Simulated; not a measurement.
**BaTe: a closer look at a trial structure**

The task, for BaTe: measure the bulk modulus from energies at several volumes.

Method: DFT PBE, scalar-relativistic, plane waves, PAW.

1 further run of the same task is left out (set aside as unsound or not needed).

## 1. The starting structure

It takes space group P-6m2 (No. 187, hexagonal). The conventional cell has a = 4.808 Å, b = 4.808 Å, c = 4.410 Å, α = 90.00°, β = 90.00°, γ = 120.00°. Around Ba (site symmetry -6m2) lie 6 Te at 3.55 Å. Te (site symmetry -6m2) has 6 Ba at 3.55 Å as nearest neighbours.

Structure file:

```xyz
2
Lattice="4.8079 0.0000 0.0000 -2.4039 4.1638 0.0000 0.0000 0.0000 4.4100" Properties=species:S:1:pos:R:3 pbc="T T T"
Ba    0.0000    2.7758    0.0000
Te    2.4039    1.3879    2.2050
```

It is the end of an earlier relaxation with the same method, from a generated guess; it is a trial structure. At a tolerance of 0.02 Å it has space group P-6m2 (No. 187); it has 44.14 Å³/atom, an uncorrected energy of -1.70 eV/atom over the elements and, on its mesh, gap 1.52 eV.

## 2. Volume × 0.97

input.yaml

```yaml
crystal:
  lattice:
    - [4.7593308058, 0.0, 0.0]
    - [-2.3796654029, 4.1217013829, 0.0]
    - [0.0, 0.0, 4.3654146829]
  atoms:
    - { symbol: Ba, position: [0.3333333333, 0.6666666667, 0.0] }
    - { symbol: Te, position: [0.6666666667, 0.3333333333, 0.5] }
basis:
  ecutwfc: 420
kpoints:
  mp_grid: { grid: [6, 6, 6] }
hamiltonian:
  xc: pbe
scf:
  occupations: { method: gaussian, width: 0.02 }
output:
  forces: true
  stress: true
  eigenvalues: true
relax:
  adjacent_minimum: "off"
  f_tol: 0.01
  max_steps: 30
  cell: { stress_tol: 0.1, fix: [volume] }
```

The run is started by

```sh
$ dft run input.yaml --threads 1 --pin off --max-ram 2560MiB --backend cpu --events-out ev --progress --plain --runs-dir out
```

The log of the run, cut to the lines that bear on the results:

```text
Warning: RAYON_NUM_THREADS=1 ignored (pool sized by the plan → 1); use --threads N
[...]
Pseudopotentials: kind: paw
Pseudopotential: Ba, paw, valence charge 10, recommended cutoff 420 eV (normal), Ba.paw
Pseudopotential: Te, paw, valence charge 16, recommended cutoff 420 eV (normal), Te.paw
Functional definition: PBE
[...]
Crystal: 2 atoms, lattice volume = 85.634 Å³
Basis set: ecut = 420 eV, 1677 PW (Γ), exchange–correlation on 64×64×60 points (8 copies of the dense FFT grid, shifted against one another)
Bands: 17, of which v1, the nominal top of the filled ones, is band 13 counted from 1 (12 counted from 0)
Symmetry: 12 space group operations
Space group: P-6m2 (ITA 187), of the structure as read, at distance tolerance 4.4e-5 Å
k-points: 28 of 216 (time reversal used)
[...]
SCF iter   1: F=—  HF=-12932.892343 eV  |F-HF|=—  |Δ(HF+E_count)|=         —  Δρ=1.11e-3  dr2=6.10e-4  ethr=1.77e-3  ⟨swp⟩=11.0  Hψ=3284  notcnv=0
[...]
relax step   1: F+E_penalty+E_count = -12932.89434411 eV  Δ(F+E_penalty+E_count) = +0.000e0 eV  max|allowed force component| = 4.048e-18 eV/Å  Δτ_max = 0.0000 Å  P = +0.906 GPa  Ω = 85.634 Å³  fix = [volume]  reactions: volume +0.906 GPa  (6 SCF iters, dr2 threshold 1.00e-7 eV, accepted)
[...]
relax step   2: F+E_penalty+E_count = -12932.89456809 eV  Δ(F+E_penalty+E_count) = -2.240e-4 eV  max|allowed force component| = 4.048e-18 eV/Å  Δτ_max = 0.0000 Å  P = +0.879 GPa  Ω = 85.634 Å³  energy of the carried Pulay correction = -3.444e-7 eV  fix = [volume]  reactions: volume +0.879 [...]
relax step   3: F+E_penalty+E_count = -12932.89456861 eV  Δ(F+E_penalty+E_count) = -5.221e-7 eV  max|allowed force component| = 5.782e-18 eV/Å  Δτ_max = 0.0000 Å  P = +0.879 GPa  Ω = 85.634 Å³  fix = [volume]  reactions: volume +0.879 GPa  stress off target by 4.24e-3 GPa on what of the [...]
SCF converged after 5 iterations
Free energy (F): -12932.894569 eV
[...]
E sigma→0 (E₀):  -12932.894569 eV
Fermi energy:    7.502732 eV
[...]
--- Forces (eV/Å), atoms counted from 1 ---
  atom   1  Ba     0.00000000     0.00000000     0.00000000
  atom   2  Te    -0.00000000    -0.00000000     0.00000000
[...]
--- Stress (GPa, compression-positive) ---
        0.876470      -0.000000       0.000000
        0.000000       0.876470       0.000000
        0.000000       0.000000       0.882829
  P = ⅓ Tr σ = 0.8786 GPa (8.786 kbar)
--- Band table (eV; the first three rows and the last of 28) ---
  k-point 0: bands = ["-28.3548", "-28.3548", "-28.3502", "-28.3466", "-28.3466", "-20.5756", "-5.7380", "-5.7380", "-5.6470", "-3.0184", "6.0561", "6.0561", "6.7649", "8.2406", "9.2720", "11.3190", "11.3190"]
[...]
--- Relaxed structure (2 steps of the walk, 2 accepted, 1 SCFs on fresh bases) ---
  F+E_penalty+E_count = -12932.89456861 eV   max|allowed force component| = 5.782e-18 eV/Å   (the final SCF, on the basis selected at the relaxed cell)
  cell:  # Å, volume = 85.6343 Å³
    - [4.751706295929325, 0.0, 0.0]
    - [-2.3758531479646625, 4.1150983635972525, 0.0]
    - [0.0, 0.0, 4.379435267937352]
  atoms:
    - { symbol: Ba, position: [0.33333333333333337, 0.6666666666666667, 0.0] }
    - { symbol: Te, position: [0.6666666666666667, 0.3333333333333333, 0.5] }
```

Wall time 7.7 s (1 thread of Intel Xeon 6975P-C (Granite Rapids), shared host); peak memory 0.45 GiB.

Step by step:

| step | energy from step 1 (eV/cell) | largest force component (eV/Å) | pressure (GPa) | volume (Å³) |
| --- | --- | --- | --- | --- |
| 1 | 0.0000 | 0.0000 | 0.91 | 85.63 |
| 2 | -0.0002 | 0.0000 | 0.88 | 85.63 |
| 3 | -0.0002 | 0.0000 | 0.88 | 85.63 |

Step 1 is the start. Step 3 repeats the geometry before it on a plane-wave basis chosen anew for that cell, so its energy need not be comparable with the rows above.

|  | before | after | change |
| --- | --- | --- | --- |
| a (Å) | 4.759 | 4.752 | -0.2 % |
| b (Å) | 4.759 | 4.752 | -0.2 % |
| c (Å) | 4.365 | 4.379 | +0.3 % |
| volume (Å³/atom) | 42.82 | 42.82 | 0.0 % |
| shortest distance (Å) | 3.509 | 3.510 | 0.0 % |
| space group (0.01 Å) | P-6m2 | P-6m2 | same |

Forces and stress were held to the start's 12 operations: a distortion of lower symmetry was not tested.

## 3. Point at V/V0 = 1.03

input.yaml: that of step 2 with these lines changed.

```diff
@@ -2,5 +2,5 @@
   lattice:
-    - [4.7593308058, 0.0, 0.0]
-    - [-2.3796654029, 4.1217013829, 0.0]
-    - [0.0, 0.0, 4.3654146829]
+    - [4.8555048144, 0.0, 0.0]
+    - [-2.4277524072, 4.2049905175, 0.0]
+    - [0.0, 0.0, 4.4536286454]
   atoms:
```

The run is started by

```sh
$ dft run input.yaml --threads 1 --pin off --max-ram 2560MiB --backend cpu --events-out ev --progress --plain --runs-dir out
```

The log of the run, cut to the lines that bear on the results:

```text
Warning: RAYON_NUM_THREADS=1 ignored (pool sized by the plan → 1); use --threads N
[...]
[... 4 set-up lines as earlier in the session ...]
[...]
Crystal: 2 atoms, lattice volume = 90.931 Å³
Basis set: ecut = 420 eV, 1749 PW (Γ), exchange–correlation on 72×72×60 points (8 copies of the dense FFT grid, shifted against one another)
Bands: 17, of which v1, the nominal top of the filled ones, is band 13 counted from 1 (12 counted from 0)
[... 1 set-up line as earlier in the session ...]
Space group: P-6m2 (ITA 187), of the structure as read, at distance tolerance 4.5e-5 Å
k-points: 28 of 216 (time reversal used)
[...]
       -0.735441       0.000000       0.000000
       -0.000000      -0.735441       0.000000
        0.000000       0.000000      -0.745164
  P = ⅓ Tr σ = -0.7387 GPa (-7.387 kbar)
--- Band table (eV; the first three rows and the last of 28) ---
  k-point 0: bands = ["-28.9302", "-28.9302", "-28.9259", "-28.9246", "-28.9246", "-21.3372", "-6.4889", "-6.4889", "-6.3948", "-3.5003", "5.4777", "5.4777", "6.1595", "7.7245", "8.4705", "10.5852", "10.5852"]
[...]
--- Relaxed structure (2 steps of the walk, 2 accepted, 1 SCFs on fresh bases) ---
  F+E_penalty+E_count = -12932.89551150 eV   max|allowed force component| = 2.819e-18 eV/Å   (the final SCF, on the basis selected at the relaxed cell)
  cell:  # Å, volume = 90.9313 Å³
    - [4.862422671193477, 0.0, 1.2782403436601536e-19]
    - [-2.4312113355967386, 4.21098155719094, -6.391201718300738e-20]
    - [1.17244406664493e-19, 3.1790603056406367e-34, 4.4409651438836155]
  atoms:
    - { symbol: Ba, position: [0.3333333333333333, 0.6666666666666666, -2.014394811953848e-35] }
    - { symbol: Te, position: [0.6666666666666666, 0.33333333333333326, 0.5] }
```

It took 10 s on 1 thread of Intel Xeon 6975P-C (Granite Rapids), shared host; peak memory 0.45 GiB.

Step by step:

| step | E - E(step 1) (eV/cell) | largest force component (eV/Å) | pressure (GPa) | volume (Å³) |
| --- | --- | --- | --- | --- |
| 1 | 0.0000 | 0.0000 | -0.76 | 90.93 |
| 2 | -0.0002 | 0.0000 | -0.74 | 90.93 |
| 3 | -0.0002 | 0.0000 | -0.74 | 90.93 |

Step 1 is the start. Step 3 repeats the geometry before it on a plane-wave basis chosen anew for that cell, so its energy need not be comparable with the rows above.

|  | before | after | change |
| --- | --- | --- | --- |
| a (Å) | 4.856 | 4.862 | +0.1 % |
| b (Å) | 4.856 | 4.862 | +0.1 % |
| c (Å) | 4.454 | 4.441 | -0.3 % |
| volume (Å³/atom) | 45.47 | 45.47 | 0.0 % |
| shortest distance (Å) | 3.580 | 3.579 | 0.0 % |
| space group (0.01 Å) | P-6m2 | P-6m2 | same |

Forces and stress were held to the start's 12 operations: a distortion of lower symmetry was not tested.

## 4. Changed: mp_grid.grid [2, 2, 2], occupations.width 0.1, n_extra_bands 1

input.yaml

```yaml
crystal:
  lattice:
    - [4.8624226712, 0.0, 0.0]
    - [-2.4312113356, 4.2109815572, 0.0]
    - [0.0, 0.0, 4.4409651439]
  atoms:
    - { symbol: Ba, position: [0.3333333333, 0.6666666667, 0.0] }
    - { symbol: Te, position: [0.6666666667, 0.3333333333, 0.5] }
basis:
  ecutwfc: 420
kpoints:
  mp_grid: { grid: [2, 2, 2] }
hamiltonian:
  xc: pbe
scf:
  occupations: { method: gaussian, width: 0.1 }
  n_extra_bands: 1
output:
  forces: true
  eigenvalues: true
  stress: true
```

The run is started by

```sh
$ dft run input.yaml --threads 1 --pin off --max-ram 2560MiB --backend cpu --events-out ev --progress --plain --runs-dir out
```

The log of the run, cut to the lines that bear on the results:

```text
Warning: RAYON_NUM_THREADS=1 ignored (pool sized by the plan → 1); use --threads N
scf.n_extra_bands = 1 over 13 filled bands (N_el = 26.0): the run solves 14 bands
[...]
[... 4 set-up lines as earlier in the session ...]
[...]
Crystal: 2 atoms, lattice volume = 90.931 Å³
Basis set: ecut = 420 eV, 1749 PW (Γ), exchange–correlation on 72×72×60 points (8 copies of the dense FFT grid, shifted against one another)
Bands: 14, of which v1, the nominal top of the filled ones, is band 13 counted from 1 (12 counted from 0)
[... 2 set-up lines as earlier in the session ...]
k-points: 4 of 8
[...]
SCF iter   1: F=—  HF=-12932.601433 eV  |F-HF|=—  |Δ(HF+E_count)|=         —  Δρ=3.15e-3  dr2=2.04e-2  ethr=1.77e-3  ⟨swp⟩=6.8  Hψ=332  notcnv=0
[...]
SCF iter   6: F=-12932.599250 eV  HF=-12932.599250 eV  |F-HF|=1.79e-7  |Δ(HF+E_count)|=   3.62e-6  Δρ=6.89e-6  dr2=9.92e-8  ethr=3.85e-10  ⟨swp⟩=8.2  Hψ=360  notcnv=0
[...]
SCF converged after 6 iterations
Free energy (F): -12932.599250 eV
[...]
E sigma→0 (E₀):  -12932.599250 eV
Fermi energy:    7.011382 eV
[...]
--- Forces (eV/Å), atoms counted from 1 ---
  atom   1  Ba     0.00000000     0.00000000     0.00000000
  atom   2  Te     0.00000000    -0.00000000     0.00000000
[...]
--- Stress (GPa, compression-positive) ---
       -0.474855       0.000000       0.000000
        0.000000      -0.474855       0.000000
        0.000000       0.000000      -0.215922
  P = ⅓ Tr σ = -0.3885 GPa (-3.885 kbar)
--- Band table (eV) ---
  k-point 0: bands = ["-28.7194", "-28.7194", "-28.7186", "-28.7186", "-28.7156", "-21.3517", "-6.5032", "-6.5032", "-6.4060", "-3.3732", "5.5600", "5.5600", "6.2503", "7.7725"]
[...]
```

Run time: 0.51 s. Hardware: 1 thread of Intel Xeon 6975P-C (Granite Rapids), shared host; peak memory 0.36 GiB.

```csv
run,ending,energy change,pressure (GPa),gap (eV),force (eV/Å),cycles,time
step 3,converged,0,-0.7,1.56,0.00,-,10 s
variant,converged,+148.1 meV/atom (σ→0),-0.4,1.52,0.00,6,0.51 s
```

Changing the k-point mesh, smearing and band count moves the energy by +148.1 meV/atom (σ→0 values), and the pressure goes from -0.7 to -0.4 GPa and the gap on the mesh goes from 1.56 to 1.52 eV. A gap read on a mesh depends on which points the mesh holds, and a coarse mesh shifts the density too. The variant is not converged in its settings.

## 5. Volume × 0.94

input.yaml: that of step 3 with these lines changed.

```diff
@@ -2,5 +2,5 @@
   lattice:
-    - [4.8555048144, 0.0, 0.0]
-    - [-2.4277524072, 4.2049905175, 0.0]
-    - [0.0, 0.0, 4.4536286454]
+    - [4.7022057556, 0.0, 0.0]
+    - [-2.3511028778, 4.0722296382, 0.0]
+    - [0.0, 0.0, 4.3338128328]
   atoms:
```

The run is started by

```sh
$ dft run input.yaml --threads 1 --pin off --max-ram 2560MiB --backend cpu --events-out ev --progress --plain --runs-dir out
```

The log of the run, cut to the lines that bear on the results:

```text
Warning: RAYON_NUM_THREADS=1 ignored (pool sized by the plan → 1); use --threads N
[...]
[... 4 set-up lines as earlier in the session ...]
[...]
Crystal: 2 atoms, lattice volume = 82.986 Å³
Basis set: ecut = 420 eV, 1617 PW (Γ), exchange–correlation on 64×64×60 points (8 copies of the dense FFT grid, shifted against one another)
Bands: 17, of which v1, the nominal top of the filled ones, is band 13 counted from 1 (12 counted from 0)
[... 2 set-up lines as earlier in the session ...]
k-points: 28 of 216 (time reversal used)
[...]
--- Stress (GPa, compression-positive) ---
        1.893004       0.000000       0.000000
       -0.000000       1.893004       0.000000
        0.000000       0.000000       1.895748
  P = ⅓ Tr σ = 1.8939 GPa (18.939 kbar)
--- Band table (eV; the first three rows and the last of 28) ---
  k-point 0: bands = ["-28.0396", "-28.0396", "-28.0349", "-28.0300", "-28.0300", "-20.1662", "-5.3331", "-5.3331", "-5.2466", "-2.7535", "6.3775", "6.3775", "7.0963", "8.5176", "9.7111", "11.7157", "11.7157"]
[...]
--- Relaxed structure (2 steps of the walk, 2 accepted, 1 SCFs on fresh bases) ---
  F+E_penalty+E_count = -12932.87187525 eV   max|allowed force component| = 4.626e-18 eV/Å   (the final SCF, on the basis selected at the relaxed cell)
  cell:  # Å, volume = 82.9858 Å³
    - [4.693387411815067, 0.0, 0.0]
    - [-2.3466937059075335, 4.064592728433945, 0.0]
    - [0.0, 0.0, 4.350113619814884]
  atoms:
    - { symbol: Ba, position: [0.3333333333333333, 0.6666666666666666, 0.0] }
    - { symbol: Te, position: [0.6666666666666665, 0.33333333333333326, 0.49999999999999994] }
```

It took 7.1 s on 1 thread of Intel Xeon 6975P-C (Granite Rapids), shared host; peak memory 0.45 GiB.

Relaxation path:

```csv
step,E - E(step 1) (eV/cell),largest force component (eV/Å),pressure (GPa),volume (Å³)
1,0.0000,0.0000,1.93,82.99
2,-0.0003,0.0000,1.89,82.99
3,-0.0003,0.0000,1.89,82.99
```

Step 1 is the start. Step 3 repeats the geometry before it on a plane-wave basis chosen anew for that cell, so its energy need not be comparable with the rows above.

|  | before | after | change |
| --- | --- | --- | --- |
| a (Å) | 4.702 | 4.693 | -0.2 % |
| b (Å) | 4.702 | 4.693 | -0.2 % |
| c (Å) | 4.334 | 4.350 | +0.4 % |
| volume (Å³/atom) | 41.49 | 41.49 | 0.0 % |
| shortest distance (Å) | 3.474 | 3.475 | 0.0 % |
| space group (0.01 Å) | P-6m2 | P-6m2 | same |

The run keeps the 12 symmetry operations of the start, so it could not have lowered the symmetry.

## 6. Changing settings: mp_grid.grid [5, 5, 5]

input.yaml

```yaml
crystal:
  lattice:
    - [4.6933874118, 0.0, 0.0]
    - [-2.3466937059, 4.0645927284, 0.0]
    - [0.0, 0.0, 4.3501136198]
  atoms:
    - { symbol: Ba, position: [0.3333333333, 0.6666666667, 0.0] }
    - { symbol: Te, position: [0.6666666667, 0.3333333333, 0.5] }
basis:
  ecutwfc: 420
kpoints:
  mp_grid: { grid: [5, 5, 5] }
hamiltonian:
  xc: pbe
scf:
  occupations: { method: gaussian, width: 0.02 }
output:
  forces: true
  eigenvalues: true
  stress: true
```

The run is started by

```sh
$ dft run input.yaml --threads 1 --pin off --max-ram 2560MiB --backend cpu --events-out ev --progress --plain --runs-dir out
```

The log of the run, cut to the lines that bear on the results:

```text
Warning: RAYON_NUM_THREADS=1 ignored (pool sized by the plan → 1); use --threads N
[...]
[... 4 set-up lines as earlier in the session ...]
[...]
Crystal: 2 atoms, lattice volume = 82.986 Å³
Basis set: ecut = 420 eV, 1617 PW (Γ), exchange–correlation on 64×64×60 points (8 copies of the dense FFT grid, shifted against one another)
Bands: 17, of which v1, the nominal top of the filled ones, is band 13 counted from 1 (12 counted from 0)
[... 2 set-up lines as earlier in the session ...]
k-points: 15 of 125 (time reversal used)
[...]
SCF iter   1: F=—  HF=-12932.867871 eV  |F-HF|=—  |Δ(HF+E_count)|=         —  Δρ=1.19e-3  dr2=8.30e-4  ethr=1.77e-3  ⟨swp⟩=10.1  Hψ=1724  notcnv=0
[...]
SCF iter   6: F=-12932.869815 eV  HF=-12932.869815 eV  |F-HF|=7.25e-9  |Δ(HF+E_count)|=   1.56e-7  Δρ=1.48e-6  dr2=3.39e-9  ethr=3.50e-10  ⟨swp⟩=4.3  Hψ=1276  notcnv=0
[...]
SCF converged after 6 iterations
Free energy (F): -12932.869815 eV
[...]
E sigma→0 (E₀):  -12932.869815 eV
Fermi energy:    7.808034 eV
[...]
--- Forces (eV/Å), atoms counted from 1 ---
  atom   1  Ba     0.00000000     0.00000000     0.00000000
  atom   2  Te     0.00000000    -0.00000000     0.00000000
[...]
--- Stress (GPa, compression-positive) ---
        1.892961      -0.000000       0.000000
        0.000000       1.892961       0.000000
        0.000000       0.000000       1.922982
  P = ⅓ Tr σ = 1.9030 GPa (19.030 kbar)
--- Band table (eV; the first three rows and the last of 15) ---
  k-point 0: bands = ["-28.0361", "-28.0361", "-28.0313", "-28.0269", "-28.0269", "-20.1668", "-5.3337", "-5.3337", "-5.2471", "-2.7515", "6.3788", "6.3788", "7.0979", "8.5182", "9.7121", "11.7160", "11.7160"]
[...]
```

Wall time 1.4 s (1 thread of Intel Xeon 6975P-C (Granite Rapids), shared host); peak memory 0.38 GiB.

```csv
run,ending,energy change,pressure (GPa),gap (eV),force (eV/Å),cycles,time
step 5,converged,0,1.9,1.42,0.00,-,7.1 s
variant,converged,+1.0 meV/atom,1.9,1.42,0.00,6,1.4 s
```

Changing the k-point mesh moves the energy by +1.0 meV/atom. The energy is not variational in the mesh, so the sign tells nothing.

## 7. Volume × 1.06

input.yaml: that of step 5 with these lines changed.

```diff
@@ -2,5 +2,5 @@
   lattice:
-    - [4.7022057556, 0.0, 0.0]
-    - [-2.3511028778, 4.0722296382, 0.0]
-    - [0.0, 0.0, 4.3338128328]
+    - [4.9091796037, 0.0, 0.0]
+    - [-2.4545898018, 4.2514742485, 0.0]
+    - [0.0, 0.0, 4.4836693515]
   atoms:
```

The run is started by

```sh
$ dft run input.yaml --threads 1 --pin off --max-ram 2560MiB --backend cpu --events-out ev --progress --plain --runs-dir out
```

The log of the run, cut to the lines that bear on the results:

```text
[...]
relax step   3: F+E_penalty+E_count = -12932.87790524 eV  Δ(F+E_penalty+E_count) = +4.142e-7 eV  max|allowed force component| = 3.036e-18 eV/Å  Δτ_max = 0.0000 Å  P = -1.377 GPa  Ω = 93.580 Å³  fix = [volume]  reactions: volume -1.377 GPa  stress off target by 8.60e-3 GPa on what of the [...]
SCF converged after 5 iterations
Free energy (F): -12932.877905 eV
[...]
E sigma→0 (E₀):  -12932.877905 eV
Fermi energy:    6.683660 eV
[...]
--- Forces (eV/Å), atoms counted from 1 ---
  atom   1  Ba    -0.00000000     0.00000000    -0.00000000
  atom   2  Te     0.00000000     0.00000000     0.00000000
[...]
--- Stress (GPa, compression-positive) ---
       -1.373174       0.000000      -0.000000
        0.000000      -1.373174       0.000000
       -0.000000       0.000000      -1.386072
  P = ⅓ Tr σ = -1.3775 GPa (-13.775 kbar)
--- Band table (eV; the first three rows and the last of 28) ---
  k-point 0: bands = ["-29.1935", "-29.1935", "-29.1894", "-29.1890", "-29.1890", "-21.6920", "-6.8379", "-6.8379", "-6.7441", "-3.7204", "5.2155", "5.2155", "5.8837", "7.4836", "8.1039", "10.2454", "10.2454"]
[...]
--- Relaxed structure (2 steps of the walk, 2 accepted, 1 SCFs on fresh bases) ---
  F+E_penalty+E_count = -12932.87790524 eV   max|allowed force component| = 3.036e-18 eV/Å   (the final SCF, on the basis selected at the relaxed cell)
  cell:  # Å, volume = 93.5798 Å³
    - [4.915645857156452, -2.8905511644581866e-11, 1.1949240156635843e-19]
    - [-2.457822928553193, 4.257074188319673, -5.974620078257057e-20]
    - [1.091352245982655e-19, 1.2680083708539545e-34, 4.471881084250474]
  atoms:
    - { symbol: Ba, position: [0.3333333333333333, 0.6666666666666666, -9.336047396691814e-36] }
    - { symbol: Te, position: [0.6666666666666665, 0.33333333333333326, 0.5] }
```

It took 9.1 s on 1 thread of Intel Xeon 6975P-C (Granite Rapids), shared host; peak memory 0.46 GiB.

[end of part 1 of 2]
